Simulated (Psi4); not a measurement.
# C4F6 (hexafluoro-1,3-butadiene) at B3LYP/6-31G(d) (spherical functions)

What is the vertical ionisation energy of C4F6 (hexafluoro-1,3-butadiene) at B3LYP/6-31G* (spherical functions)? 

The results are computed with Psi4 1.11.

**1. The system as given**

C4F6 has 10 atoms, charge 0, and is taken as a singlet. SMILES: `FC(F)=C(F)C(F)=C(F)F`. Geometry: relaxed at PBE0-D4/def2-TZVP. This is one conformer, not always the lowest.

Bond lengths: F1–C2 1.305 Å, C2–F3 1.305 Å, C2–C4 1.331 Å, C4–F5 1.337 Å, C4–C6 1.449 Å, C6–F7 1.337 Å, C6–C8 1.331 Å, C8–F9 1.305 Å, C8–F10 1.305 Å. Some angles: F1–C2–F3 112.3°, F1–C2–C4 123.7°, F3–C2–C4 124.0°, C2–C4–F5 118.1°, C2–C4–C6 125.1°, F5–C4–C6 116.8°, C4–C6–F7 116.8°, C4–C6–C8 125.1°, F7–C6–C8 118.1°, C6–C8–F9 124.0°.

**2. A single-point energy at B3LYP/6-31G(d) (spherical functions)**

The input, job.in:

```
memory 2200 MB

molecule m {
  0 1
  F     -2.053810     1.662800     1.377130
  C     -0.968210     0.957120     1.216850
  F     -0.221410     0.945930     2.287420
  C     -0.667650     0.310880     0.093330
  F     -1.492030     0.446590    -0.950910
  C      0.469880    -0.568880    -0.081660
  F      0.861420    -1.269360     0.988150
  C      1.122480    -0.755840    -1.225950
  F      0.870130    -0.099570    -2.325770
  F      2.079220    -1.629640    -1.378580
  symmetry c1
  no_reorient
  no_com
}

set {
  basis                6-31G*
  puream               true
  e_convergence        1e-09
  d_convergence        1e-08
  scf_type             pk
  dft_radial_points    99
  dft_spherical_points 590
}

energy('b3lyp')
```

The run is started by

```
$ psi4 -n 1 job.in job.out
```

job.out, cut to the lines that bear on the results:

```text
[...]
  Running in c1 symmetry.
[...]
  Nuclear repulsion =  564.449320957718328
[...]
  Multiplicity = 1
[...]
  Nalpha       = 39
  Nbeta        = 39
[...]
    Number of basis functions: 140
[...]
   @RKS iter   1:  -751.23037238079007   -2.10203e-04   3.92344e-03 DIIS/ADIIS
[...]
   @RKS iter  11:  -751.34943742764403   -5.07043e-11   6.60167e-09 DIIS
[...]
    Orbital Energies [Eh]
    ---------------------
    Doubly Occupied:
       1A    -24.755235     2A    -24.755221     3A    -24.753166
       4A    -24.753163     5A    -24.725039     6A    -24.725036
       7A    -10.371652     8A    -10.371646     9A    -10.296847
      10A    -10.296569    11A     -1.314632    12A     -1.313822
      13A     -1.256586    14A     -1.254458    15A     -1.247362
      16A     -1.240910    17A     -0.839899    18A     -0.786638
      19A     -0.680431    20A     -0.646592    21A     -0.614274
      22A     -0.606250    23A     -0.585283    24A     -0.576626
      25A     -0.550857    26A     -0.544703    27A     -0.535556
      28A     -0.482781    29A     -0.471204    30A     -0.470486
      31A     -0.466381    32A     -0.462243    33A     -0.461537
      34A     -0.445686    35A     -0.440172    36A     -0.437213
[...]
  @RKS Final Energy:  -751.34943742764403
   => Energetics <=
    Nuclear Repulsion Energy =            564.4493209577183279
    One-Electron Energy =               -2163.6323217015738010
    Two-Electron Energy =                 916.2003741427915884
    DFT Exchange-Correlation Energy =     -68.3668108265801351
    Empirical Dispersion Energy =           0.0000000000000000
    VV10 Nonlocal Energy =                  0.0000000000000000
    Total Energy =                       -751.3494374276440340
[...]
 Multipole Moments:
 ------------------------------------------------------------------------------------
     Multipole            Electronic (a.u.)      Nuclear  (a.u.)        Total (a.u.)
 ------------------------------------------------------------------------------------
 L = 1.  Multiply by 2.5417464519 to convert [e a0] to [Debye]
 Dipole X            :         -0.1856933            0.2469494            0.0612561
 Dipole Y            :         -0.2421423            0.3220660            0.0799237
 Dipole Z            :          0.0107872           -0.0143997           -0.0036125
 Magnitude           :                                                    0.1007629
[...]
```

It took 32 s on 1 thread of AMD EPYC 7R43 (Zen 3), shared host; peak memory 1.1 GiB.

**3. The doublet cation**

The input, c4f6.inp:

```
memory 2200 MB

molecule {
  1 2
  F
  C 1 R2
  F 2 R3 1 A3
  C 2 R4 1 A4 3 D4
  F 4 R5 2 A5 1 D5
  C 4 R6 2 A6 1 D6
  F 6 R7 4 A7 2 D7
  C 6 R8 7 A8 4 D8
  F 8 R9 6 A9 7 D9
  F 8 R10 9 A10 6 D10

  R2 = 1.304684
  R3 = 1.305356
  A3 = 112.32866
  R4 = 1.330511
  A4 = 123.67031
  D4 = 179.26539
  R5 = 1.337332
  A5 = 118.08758
  D5 = 3.42678
  R6 = 1.448645
  A6 = 125.05458
  D6 = -174.60949
  R7 = 1.337337
  A7 = 116.83114
  D7 = 32.77256
  R8 = 1.330504
  A8 = 118.08561
  D8 = -178.19974
  R9 = 1.305364
  A9 = 123.99728
  D9 = -177.39507
  R10 = 1.304674
  A10 = 112.32817
  D10 = 179.25987
  symmetry c1
  no_reorient
  no_com
}

set basis 6-31G*
set reference uks
set puream true
set e_convergence 1e-09
set d_convergence 1e-08
set scf_type pk
set dft_radial_points 99
set dft_spherical_points 590
set maxiter 100

energy_value, wavefunction = energy('b3lyp', return_wfn=True)
oeprop(wavefunction, 'DIPOLE', 'QUADRUPOLE', 'MAYER_INDICES', title='B3LYP')
```

The run is started by

```
$ psi4 -n 1 c4f6.inp c4f6.out
```

c4f6.out, cut to the lines that bear on the results:

```text
[...]
  Running in c1 symmetry.
[...]
  Nuclear repulsion =  564.449344979433818
[...]
  Multiplicity = 2
[...]
  Nalpha       = 39
  Nbeta        = 38
[...]
    Number of basis functions: 140
[...]
   @UKS iter   1:  -750.94747734010798    2.82685e-01   3.30468e-03 DIIS/ADIIS
[...]
   @UKS iter  13:  -751.02451200257667   -6.93490e-12   6.15881e-09 DIIS
[...]
   @S^2 Observed:                7.559563191E-01
[...]
  @UKS Final Energy:  -751.02451200257667
   => Energetics <=
    Nuclear Repulsion Energy =            564.4493449794338176
    One-Electron Energy =               -2145.3830942922036229
    Two-Electron Energy =                 897.8820232265783261
    DFT Exchange-Correlation Energy =     -67.9727859163852060
    Empirical Dispersion Energy =           0.0000000000000000
    VV10 Nonlocal Energy =                  0.0000000000000000
    Total Energy =                       -751.0245120025766710
[...]
 Multipole Moments:
 ------------------------------------------------------------------------------------
     Multipole            Electronic (a.u.)      Nuclear  (a.u.)        Total (a.u.)
 ------------------------------------------------------------------------------------
 L = 1.  Multiply by 2.5417464519 to convert [e a0] to [Debye]
 Dipole X            :         -0.1816284            0.0474612           -0.1341672
 Dipole Y            :         -0.0580658            0.0151731           -0.0428927
 Dipole Z            :          0.0155436           -0.0040757            0.0114680
 Magnitude           :                                                    0.1413228
 L = 2.  Multiply by 1.3450342976 to convert [e a0^2] to [Debye ang]
 Quadrupole XX       :       -105.4228282           71.7869936          -33.6358347
 Quadrupole XY       :        115.9882587         -116.3791472           -0.3908885
[...]
```

Wall time 53 s (1 thread of AMD EPYC 7R43 (Zen 3), shared host); peak memory 1.1 GiB.

**4. Results**

At B3LYP/6-31G* (spherical functions):

| quantity | value |
| --- | --- |
| singlet C4F6: total energy | -751.34944 Eh |
| singlet C4F6: dipole moment | 0.26 D |
| singlet C4F6: HOMO energy | -6.41 eV |
| singlet C4F6: LUMO energy | -0.74 eV |
| singlet C4F6: HOMO–LUMO gap | 5.67 eV |
| doublet cation: total energy | -751.02451 Eh |
| doublet cation: HOMO energy (highest over α and β) | -13.40 eV |
| doublet cation: LUMO energy (lowest over α and β) | -11.27 eV |
| doublet cation: ⟨S²⟩ | 0.756 |
| vertical ionisation energy (to the doublet cation) | 8.842 eV |

In words: Removing an electron at fixed nuclei costs 8.84 eV (204 kcal/mol). −ε(HOMO) before ionisation, 6.41 eV, is 2.43 eV below this ionisation energy.
